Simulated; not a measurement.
# Cu3Au4: a trial structure relaxed, part 3 of 3

Where does this trial cell of Cu3Au4 go when cell and atoms are let free?

DFT PBE, scalar-relativistic, plane waves, PAW.

### Step 4. Relaxation on the finer mesh

The end of the coarse run is made exact in the group found at a tolerance of 0.06 Å and reduced to its primitive cell.

input.yaml reads:

```yaml
crystal:
  lattice:
    - [5.0842529099, 0.0, 0.0]
    - [0.0, 5.0842529099, 0.0]
    - [0.0, 0.0, 5.0842529099]
  atoms:
    - { symbol: Cu, position: [0.5, 0.5, 0.0] }
    - { symbol: Cu, position: [0.0, 0.5, 0.5] }
    - { symbol: Cu, position: [0.5, 0.0, 0.5] }
    - { symbol: Au, position: [0.5, 0.5, 0.5] }
    - { symbol: Au, position: [0.5, 0.0, 0.0] }
    - { symbol: Au, position: [0.0, 0.5, 0.0] }
    - { symbol: Au, position: [0.0, 0.0, 0.5] }
basis:
  ecutwfc: 420
kpoints:
  mp_grid: { grid: [8, 8, 8] }
hamiltonian:
  xc: pbe
scf:
  occupations: { method: gaussian, width: 0.1 }
output:
  forces: true
  stress: true
  eigenvalues: true
relax:
  adjacent_minimum: "off"
  f_tol: 0.01
  max_steps: 80
  cell: { stress_tol: 0.05 }
```

The run is started by

```bash
> dft run input.yaml --threads 1 --pin off --max-ram 2048MiB --backend cpu --events-out ev --progress --plain --runs-dir out
```

What it wrote:

```text
Warning: RAYON_NUM_THREADS=1 ignored (pool sized by the plan → 1); use --threads N
Engine: dft, x86_64-unknown-linux-gnu
Pseudopotentials: kind: paw
Pseudopotential: Cu, paw, valence charge 19, recommended cutoff 420 eV (normal), Cu.paw
Pseudopotential: Au, paw, valence charge 19, recommended cutoff 420 eV (normal), Au.paw
Functional definition: PBE
  parameter kappa = 0.804
  parameter beta = 0.06672455060314922
  exchange = pbe_x(kappa = kappa, mu = beta*pi^2/3)
  correlation = pbe_c(beta = beta)
Crystal: 7 atoms, lattice volume = 131.426 Å³
Basis set: ecut = 420 eV, 2553 PW (Γ), exchange–correlation on 72×72×72 points (8 copies of the dense FFT grid, shifted against one another)
Bands: 80, of which v1, the nominal top of the filled ones, is band 67 counted from 1 (66 counted from 0)
Symmetry: 48 space group operations
Space group: Pm-3m (ITA 221), of the structure as read, at distance tolerance 5.1e-5 Å
k-points: 35 of 512
Non-local potential: Cu, projectors of the file, l = 0: 3, l = 1: 2, l = 2: 3, l = 3: 1
Non-local potential: Au, projectors of the file, l = 0: 3, l = 1: 2, l = 2: 2, l = 3: 1
PAW form: soft (Blöchl's): semilocal exchange-correlation on the pseudo side does not see the compensation charge
PAW one-centre angular grid: Cu, 590 points (default); XC on 64 Gauss nodes
PAW one-centre angular grid: Au, 590 points (default); XC on 64 Gauss nodes
Initial density: superposition of atomic densities (neutral atoms: chi_scale 0, normalization atom), corrected by the library's trained network
Initial wavefunctions: pseudopotential atomic-orbital guess
Functional: x = pbe(κ = 0.804, μ = 0.2195149727645171), c = pbe(β = 0.06672455060314922)
SCF iter   1: F=—  HF=-72470.382233 eV  |F-HF|=—  |Δ(HF+E_count)|=         —  Δρ=3.20e-3  dr2=1.23e-2  ethr=1.77e-3  ⟨swp⟩=5.5  Hψ=9449  notcnv=0  defer=32
preconditioner: auto → LDOS  [metal: Δε(μ)=0.030 eV  Ē_g=8.965 eV  σ=0.100 eV  W_gap=0.16  n_scr=32 (ndim 8)  ℏωp=28.4 eV  f_vac=0.032  D(μ)=2.45/eV (n_scr^D=18)  β→1.0]
SCF iter   2: F=—  HF=-72470.385064 eV  |F-HF|=—  |Δ(HF+E_count)|=   2.83e-3  Δρ=3.23e-3  dr2=1.24e-2  ethr=9.24e-6  ⟨swp⟩=2.0  Hψ=5452  notcnv=0  defer=56
SCF iter   3: F=—  HF=-72470.382374 eV  |F-HF|=—  |Δ(HF+E_count)|=   2.69e-3  Δρ=2.44e-3  dr2=4.77e-3  ethr=9.24e-6  ⟨swp⟩=2.0  Hψ=4814  notcnv=0  defer=56
SCF iter   4: F=—  HF=-72470.381436 eV  |F-HF|=—  |Δ(HF+E_count)|=   9.38e-4  Δρ=5.48e-4  dr2=2.79e-4  ethr=3.59e-6  ⟨swp⟩=2.0  Hψ=3711  notcnv=0  defer=56
SCF iter   5: F=—  HF=-72470.381374 eV  |F-HF|=—  |Δ(HF+E_count)|=   6.20e-5  Δρ=5.35e-5  dr2=2.87e-6  ethr=2.10e-7  ⟨swp⟩=2.1  Hψ=3909  notcnv=0  defer=56
SCF iter   6: F=—  HF=-72470.381396 eV  |F-HF|=—  |Δ(HF+E_count)|=   2.16e-5  Δρ=1.87e-5  dr2=2.53e-7  ethr=2.16e-9  ⟨swp⟩=2.0  Hψ=4806  notcnv=0  defer=56
SCF iter   7: F=-72470.381396 eV  HF=-72470.381396 eV  |F-HF|=4.38e-8  |Δ(HF+E_count)|=   1.39e-7  Δρ=7.85e-6  dr2=6.02e-8  ethr=7.52e-11  ⟨swp⟩=9.0  Hψ=12134  notcnv=0
SCF 1 converged in 7 iterations: F = -72470.381396 eV  dr2 = 6.02e-8
relax step   1: F+E_penalty+E_count = -72470.38139572 eV  Δ(F+E_penalty+E_count) = +0.000e0 eV  max|allowed force component| = 6.267e-28 eV/Å  Δτ_max = 0.0000 Å  P = +0.182 GPa  Ω = 131.426 Å³  (7 SCF iters, dr2 threshold 1.00e-7 eV, accepted)
Crystal: 7 atoms, lattice volume = 131.702 Å³
Initial density: handed on by an earlier stage of this run
Initial wavefunctions: those handed on with the density
iter 1 solved again at ethr=3.70e-8 eV; its pass at ethr=3.10e-3 eV (dr2=4.93e-5 eV) is discarded
SCF iter   1: F=—  HF=-72470.381459 eV  |F-HF|=—  |Δ(HF+E_count)|=         —  Δρ=2.09e-4  dr2=9.30e-5  ethr=3.70e-8  ⟨swp⟩=2.0  Hψ=10352  notcnv=0
preconditioner: auto → LDOS  [metal: Δε(μ)=0.030 eV  Ē_g=8.942 eV  σ=0.100 eV  W_gap=0.17  n_scr=32 (ndim 8)  ℏωp=28.4 eV  f_vac=0.032  D(μ)=2.45/eV (n_scr^D=18)  β→1.0]
SCF iter   2: F=—  HF=-72470.381448 eV  |F-HF|=—  |Δ(HF+E_count)|=   1.05e-5  Δρ=2.52e-4  dr2=7.45e-5  ethr=3.70e-8  ⟨swp⟩=2.0  Hψ=4578  notcnv=0
SCF iter   3: F=—  HF=-72470.381428 eV  |F-HF|=—  |Δ(HF+E_count)|=   2.00e-5  Δρ=9.96e-5  dr2=7.72e-6  ethr=3.70e-8  ⟨swp⟩=2.0  Hψ=4578  notcnv=0
SCF iter   4: F=—  HF=-72470.381427 eV  |F-HF|=—  |Δ(HF+E_count)|=   1.17e-6  Δρ=3.62e-5  dr2=1.33e-6  ethr=5.80e-9  ⟨swp⟩=2.0  Hψ=4878  notcnv=0
SCF iter   5: F=—  HF=-72470.381427 eV  |F-HF|=—  |Δ(HF+E_count)|=   2.04e-7  Δρ=9.35e-6  dr2=8.39e-8  ethr=1.00e-9  ⟨swp⟩=2.0  Hψ=3294  notcnv=0
SCF iter   6: F=-72470.381427 eV  HF=-72470.381427 eV  |F-HF|=5.30e-9  |Δ(HF+E_count)|=  7.71e-10  Δρ=2.39e-6  dr2=5.14e-9  ethr=6.24e-11  ⟨swp⟩=3.9  Hψ=8064  notcnv=0
SCF 2 converged in 6 iterations: F = -72470.381427 eV  dr2 = 5.14e-9
relax step   2: F+E_penalty+E_count = -72470.38142708 eV  Δ(F+E_penalty+E_count) = -3.136e-5 eV  max|allowed force component| = 2.524e-29 eV/Å  Δτ_max = 0.0000 Å  P = -0.003 GPa  Ω = 131.702 Å³  energy of the carried Pulay correction = -1.223e-4 eV  (6 SCF iters, dr2 threshold 8.30e-8 eV, accepted)
Initial wavefunctions: pseudopotential atomic-orbital guess (no wavefunctions were taken with the density)
iter 1 solved again at ethr=5.61e-8 eV; its pass at ethr=3.10e-3 eV (dr2=7.46e-5 eV) is discarded
SCF iter   1: F=—  HF=-72470.381493 eV  |F-HF|=—  |Δ(HF+E_count)|=         —  Δρ=8.33e-5  dr2=2.00e-7  ethr=5.61e-8  ⟨swp⟩=3.0  Hψ=16636  notcnv=0
preconditioner: auto → LDOS  [metal: Δε(μ)=0.030 eV  Ē_g=8.941 eV  σ=0.100 eV  W_gap=0.17  n_scr=32 (ndim 8)  ℏωp=28.4 eV  f_vac=0.032  D(μ)=2.45/eV (n_scr^D=18)  β→1.0]
SCF iter   2: F=—  HF=-72470.381576 eV  |F-HF|=—  |Δ(HF+E_count)|=   8.28e-5  Δρ=1.93e-5  dr2=3.06e-7  ethr=1.50e-10  ⟨swp⟩=2.0  Hψ=5138  notcnv=0
SCF iter   3: F=—  HF=-72470.381576 eV  |F-HF|=—  |Δ(HF+E_count)|=   3.26e-8  Δρ=2.42e-5  dr2=4.58e-7  ethr=1.50e-10  ⟨swp⟩=2.0  Hψ=5134  notcnv=0
SCF iter   4: F=—  HF=-72470.381576 eV  |F-HF|=—  |Δ(HF+E_count)|=   9.29e-8  Δρ=2.18e-6  dr2=3.60e-9  ethr=1.50e-10  ⟨swp⟩=2.0  Hψ=4872  notcnv=0
SCF iter   5: F=—  HF=-72470.381576 eV  |F-HF|=—  |Δ(HF+E_count)|=  2.04e-10  Δρ=3.09e-7  dr2=8.89e-11  ethr=2.71e-12  ⟨swp⟩=2.0  Hψ=3403  notcnv=0
SCF iter   6: F=-72470.381576 eV  HF=-72470.381576 eV  |F-HF|=2.91e-11  |Δ(HF+E_count)|=  1.46e-11  Δρ=5.09e-8  dr2=2.28e-12  ethr=1.00e-12  ⟨swp⟩=4.7  Hψ=9272  notcnv=0
SCF 3 converged in 6 iterations: F = -72470.381576 eV  dr2 = 2.28e-12
relax step   3: F+E_penalty+E_count = -72470.38157619 eV  Δ(F+E_penalty+E_count) = -1.491e-4 eV  max|allowed force component| = 6.668e-29 eV/Å  Δτ_max = 0.0000 Å  P = -0.005 GPa  Ω = 131.702 Å³  stress off target by 4.76e-3 GPa  SCF on the basis re-selected at this cell (its energy is not comparable with the rows above)  (6 SCF iters)
basis re-selected at this cell: Δ(F+E_penalty+E_count) = -1.491e-4 eV, ΔP = -0.001 GPa vs the last step (what re-selecting the basis moved, of the pressure what is left beyond the Pulay correction that the steps carried, after the strain that the cell walked since its last selection, with what the two solves' SCF thresholds leave and, on support functions, any second-order correction that the steps lacked; it is no measure of the basis error at this ecutwfc). This SCF's stress stands 4.76e-3 GPa from its target on what of the cell is left free (relax.cell.stress_tol is 5.00e-2 GPa) and its largest allowed force component is 6.67e-29 eV/Å (relax.f_tol is 1.00e-2 eV/Å): within both
SCF converged after 6 iterations
Free energy (F): -72470.381576 eV
Harris-Foulkes:  -72470.381576 eV  (|F-HF|=2.91e-11)
Internal energy: -72470.369327 eV  (E = F + TS)
E sigma→0 (E₀):  -72470.375452 eV
Entropy (-TS):   -0.012249 eV (-1.750 meV/atom)
Fermi energy:    13.584693 eV
--- Per-component energies (eV) ---
  E_band       = -2514.353876
  E_kinetic    = 3318.296603
  E_local      = -23795.006535  (includes V_loc(G=0)·N_el)
  E_nonlocal   = 1476.214664
  E_hartree    = 10374.527340
  E_xc         = -1175.449410
  E_vxc        = -1440.109620  (∫ρ·V_xc dr)
  E_paw        = -43826.107111  (= ΣΔE_a)
  E_vpaw       = -2822.810441  (= ΣTr[D̂ρ^β])
  E_aug_tail   = 0.006636  (compensation charges beyond the density's cutoff)
  E_ewald      = -18842.851514
  E_smearing   = -0.012249  (= −TS)
  E_closure    = -0.000000  (closes the sum)
  Σ components = -72470.381576   (vs F -72470.381576, Δ=0.00e0)
--- Forces (eV/Å), atoms counted from 1 ---
  atom   1  Cu     0.00000000     0.00000000     0.00000000
  atom   2  Cu     0.00000000     0.00000000     0.00000000
  atom   3  Cu     0.00000000    -0.00000000     0.00000000
  atom   4  Au     0.00000000     0.00000000     0.00000000
  atom   5  Au     0.00000000    -0.00000000     0.00000000
  atom   6  Au    -0.00000000     0.00000000    -0.00000000
  atom   7  Au     0.00000000     0.00000000     0.00000000
  max |Σ_I F_I| component: 1.81e-28 eV/Å
--- Stress (GPa, compression-positive) ---
       -0.004763      -0.000000       0.000000
       -0.000000      -0.004763       0.000000
        0.000000       0.000000      -0.004763
  P = ⅓ Tr σ = -0.0048 GPa (-0.048 kbar)
--- Band table (eV; the first three rows and the last of 35) ---
  k-point 0: bands = ["-98.2702", "-98.2701", "-98.2701", "-91.5038", "-90.8928", "-90.8926", "-90.8926", "-55.6697", "-55.6697", "-55.6697", "-55.6696", "-55.6696", "-55.6696", "-55.6305", "-55.6305", "-55.6305", "-42.9456", "-42.9456", "-42.9456", "-42.4286", "-42.4286", "-42.4286", "-42.4277", "-42.4277", "-42.4277", "-42.1740", "-42.1740", "-42.1740", "5.9134", "7.9764", "7.9764", "8.6178", "8.6178", "8.6178", "8.9427", "8.9427", "9.3496", "9.6509", "9.6509", "9.7223", "9.7223", "9.7223", "9.8521", "10.1403", "10.9678", "10.9678", "10.9678", "11.3850", "11.3850", "11.3850", "11.8474", "11.8474", "11.8474", "12.1559", "12.1559", "12.3187", "12.3187", "12.3187", "12.5505", "12.5505", "12.5505", "13.2936", "13.2936", "13.2975", "13.2975", "13.2975", "13.3431", "15.5346", "15.5346", "16.1099", "17.9234", "17.9234", "17.9234", "19.1437", "19.1437", "19.1437", "22.1720", "22.1720", "24.1239", "24.3204"]
  k-point 1: bands = ["-98.2702", "-98.2702", "-98.2702", "-91.5038", "-90.8928", "-90.8926", "-90.8926", "-55.6696", "-55.6696", "-55.6696", "-55.6696", "-55.6696", "-55.6695", "-55.6305", "-55.6305", "-55.6305", "-42.9457", "-42.9456", "-42.9456", "-42.4288", "-42.4286", "-42.4286", "-42.4279", "-42.4278", "-42.4278", "-42.1740", "-42.1740", "-42.1740", "6.0149", "7.9984", "8.0426", "8.6353", "8.6747", "8.6747", "8.9580", "8.9816", "9.3685", "9.6620", "9.6632", "9.6999", "9.7714", "9.7714", "9.8881", "10.1414", "10.8297", "10.8297", "10.9683", "11.2855", "11.2855", "11.3885", "11.8228", "11.8228", "11.8436", "12.0610", "12.1401", "12.2797", "12.2797", "12.3185", "12.5100", "12.5100", "12.5501", "12.6500", "13.1267", "13.1675", "13.3043", "13.5904", "13.5904", "15.4543", "15.7863", "16.6978", "17.7378", "17.8856", "17.8856", "18.9659", "19.1418", "19.1418", "22.3534", "22.7970", "24.0499", "24.0499"]
  k-point 2: bands = ["-98.2702", "-98.2701", "-98.2701", "-91.5038", "-90.8928", "-90.8926", "-90.8926", "-55.6696", "-55.6696", "-55.6696", "-55.6696", "-55.6695", "-55.6694", "-55.6305", "-55.6305", "-55.6304", "-42.9461", "-42.9456", "-42.9456", "-42.4291", "-42.4285", "-42.4285", "-42.4282", "-42.4279", "-42.4279", "-42.1741", "-42.1740", "-42.1740", "6.3046", "8.0046", "8.2035", "8.6808", "8.8426", "8.8426", "8.9948", "9.0938", "9.4062", "9.6425", "9.6954", "9.7442", "9.9131", "9.9131", "9.9799", "10.1635", "10.4425", "10.4425", "10.9696", "11.0953", "11.0953", "11.3974", "11.5584", "11.8230", "11.8230", "11.8340", "12.0032", "12.0614", "12.2159", "12.2159", "12.3178", "12.4020", "12.4020", "12.5489", "12.6451", "12.7345", "13.3024", "14.2335", "14.2335", "15.2932", "15.7649", "17.4632", "17.5607", "17.5607", "18.2815", "18.6848", "19.3843", "19.3843", "22.5918", "23.3888", "23.3888", "23.7574"]
  k-point 34: bands = ["-98.2701", "-98.2701", "-98.2701", "-91.5038", "-90.8927", "-90.8927", "-90.8927", "-55.6696", "-55.6696", "-55.6696", "-55.6690", "-55.6690", "-55.6690", "-55.6308", "-55.6299", "-55.6299", "-42.9466", "-42.9466", "-42.9466", "-42.4326", "-42.4326", "-42.4326", "-42.4257", "-42.4257", "-42.4257", "-42.1806", "-42.1709", "-42.1709", "8.3758", "8.6898", "8.6898", "8.6898", "9.3940", "9.3940", "9.7709", "9.7709", "9.7709", "10.3313", "10.3313", "10.3313", "10.3785", "10.3785", "10.3785", "10.8530", "10.8530", "10.9731", "10.9731", "10.9731", "11.0406", "11.1429", "11.1429", "11.1429", "11.2509", "11.2509", "11.2509", "11.3676", "11.3676", "11.3676", "11.6077", "11.6077", "11.7057", "11.7057", "11.7057", "12.3639", "12.3639", "12.3639", "12.4130", "13.0184", "13.0184", "13.0184", "15.1809", "24.5162", "24.5162", "24.5162", "24.5468", "24.5468", "24.5468", "24.9654", "24.9654", "25.0266"]
--- Relaxed structure (2 steps of the walk, 2 accepted, 1 SCFs on fresh bases) ---
  F+E_penalty+E_count = -72470.38157619 eV   max|allowed force component| = 6.668e-29 eV/Å   (the final SCF, on the basis selected at the relaxed cell)
  cell:  # Å, volume = 131.7018 Å³
    - [5.087806722785375, 1.6049416203226965e-35, -5.216060266048763e-35]
    - [1.6049416203226965e-35, 5.087806722785375, 4.012354050806741e-36]
    - [-5.216060266048763e-35, 4.012354050806741e-36, 5.087806722785375]
  atoms:
    - { symbol: Cu, position: [0.5, 0.5, -4.509558796443171e-37] }
    - { symbol: Cu, position: [-1.3979632268973855e-35, 0.5, 0.5] }
    - { symbol: Cu, position: [0.5, -1.0822941111463631e-35, 0.5] }
    - { symbol: Au, position: [0.5, 0.5, 0.5] }
    - { symbol: Au, position: [0.5, 1.1273896991107951e-35, -3.607647037154544e-36] }
    - { symbol: Au, position: [-4.50955879644318e-36, 0.5, 9.019117592886359e-36] }
    - { symbol: Au, position: [2.3900661621148853e-35, -1.3528676389329535e-36, 0.5] }
```

It took 63 s on 1 thread of Intel Xeon Platinum 8259CL at 2.50GHz (Skylake/Cascade Lake), shared host; peak memory 0.61 GiB.

Step by step:

```
step  E - E(step 1) (eV/cell)  largest force component (eV/Å)  pressure (GPa)  volume (Å³)
   1                   0.0000                          0.0000            0.18       131.43
   2                   0.0000                          0.0000            0.00       131.70
   3                  -0.0002                          0.0000            0.00       131.70
```

Step 1 is the start. Step 3 repeats the geometry before it on a plane-wave basis chosen anew for that cell, so its energy need not be comparable with the rows above.

|  | before | after | change |
| --- | --- | --- | --- |
| a (Å) | 5.084 | 5.088 | +0.1 % |
| b (Å) | 5.084 | 5.088 | +0.1 % |
| c (Å) | 5.084 | 5.088 | +0.1 % |
| volume (Å³/atom) | 18.78 | 18.81 | +0.2 % |
| shortest distance (Å) | 2.542 | 2.544 | +0.1 % |
| space group (0.01 Å) | Pm-3m | Pm-3m | same |

Forces and stress were held to the start's 48 operations: a distortion of lower symmetry was not tested.

### Step 5. Changed: mixing.algorithm anderson, mixing.beta 0.1, mixing.ndim 16, dr2_threshold 1.0e-06

input.yaml: that of step 4 with these lines changed.

```diff
@@ -2,5 +2,5 @@
   lattice:
-    - [5.0842529099, 0.0, 0.0]
-    - [0.0, 5.0842529099, 0.0]
-    - [0.0, 0.0, 5.0842529099]
+    - [5.0878067228, 0.0, 0.0]
+    - [0.0, 5.0878067228, 0.0]
+    - [0.0, 0.0, 5.0878067228]
   atoms:
@@ -21,10 +21,7 @@
   occupations: { method: gaussian, width: 0.1 }
+  mixing: { algorithm: anderson, beta: 0.1, ndim: 16 }
+  convergence: { dr2_threshold: 1.0e-06 }
 output:
   forces: true
+  eigenvalues: true
   stress: true
-  eigenvalues: true
-relax:
-  adjacent_minimum: "off"
-  f_tol: 0.01
-  max_steps: 80
-  cell: { stress_tol: 0.05 }
```

The run is started by

```bash
> dft run input.yaml --threads 1 --pin off --max-ram 2048MiB --backend cpu --events-out ev --progress --plain --runs-dir out
```

What it wrote (excerpt; [...] marks lines left out):

```text
Warning: scf.convergence.dr2_threshold = 1e-6 eV is looser than this run's default, which is 1e-7 eV or tighter. The error in the forces grows as the threshold's square root, so leave the key out unless less accurate forces are enough
Warning: output.stress: scf.convergence.dr2_threshold = 1e-6 eV is looser than the 7e-10 eV advised for a printed stress (1e-10 eV for each atom of the cell: 7). What an SCF threshold leaves in a stress goes as its square root, and in the free energy as the threshold itself, and one [...]
Warning: RAYON_NUM_THREADS=1 ignored (pool sized by the plan → 1); use --threads N
[...]
[... 1 set-up line as earlier in the session ...]
[...]
Entropy (-TS):   -0.012250 eV (-1.750 meV/atom)
Fermi energy:    13.584726 eV
[...]
--- Forces (eV/Å), atoms counted from 1 ---
  atom   1  Cu    -0.00000000    -0.00000000    -0.00000000
  atom   2  Cu     0.00000000    -0.00000000     0.00000000
  atom   3  Cu     0.00000000    -0.00000000    -0.00000000
  atom   4  Au    -0.00000000    -0.00000000    -0.00000000
  atom   5  Au     0.00000000    -0.00000000    -0.00000000
  atom   6  Au     0.00000000     0.00000000    -0.00000000
  atom   7  Au     0.00000000     0.00000000     0.00000000
[...]
--- Stress (GPa, compression-positive) ---
       -0.005114       0.000000       0.000000
        0.000000      -0.005114       0.000000
        0.000000       0.000000      -0.005114
  P = ⅓ Tr σ = -0.0051 GPa (-0.051 kbar)
--- Band table (eV; the first three rows and the last of 35) ---
[...]
```

Run time: 21 s. Hardware: 1 thread of Intel Xeon Platinum 8259CL at 2.50GHz (Skylake/Cascade Lake), shared host; peak memory 0.61 GiB.

```csv
run,ending,energy change,pressure (GPa),gap (eV),force (eV/Å),cycles,time
step 4,converged,0,0.0,0.00,0.00,-,63 s
variant,converged,0.0 meV/atom,0.0,0.00,0.00,8,21 s
```

The changed mixing and convergence setting doesn't alter the result here (within 0.5 meV/atom).

### Step 6. Outcome

What follows sums up all 3 parts. Changes of volume or cell count from the first structure of part 1.

| quantity | value |
| --- | --- |
| symmetry at the end (tolerance 0.05 Å) | space group Pm-3m (No. 221) |
| conventional cell | a = 5.088 Å, b = 5.088 Å, c = 5.088 Å, α = 90.00°, β = 90.00°, γ = 90.00° |
| volume | 18.81 Å³/atom |
| energy over the elements | +0.35 eV/atom |
| gap on the mesh | none (metal) |

**Reading.** The space group Pm-3m (No. 221) is kept, and the volume per atom grows by 36.9 % from the first guess. With a positive formation energy it can't be a ground state. No finished test with a distortion of lower symmetry is shown, so the end may be a saddle point. The runs treat Au without spin-orbit coupling.
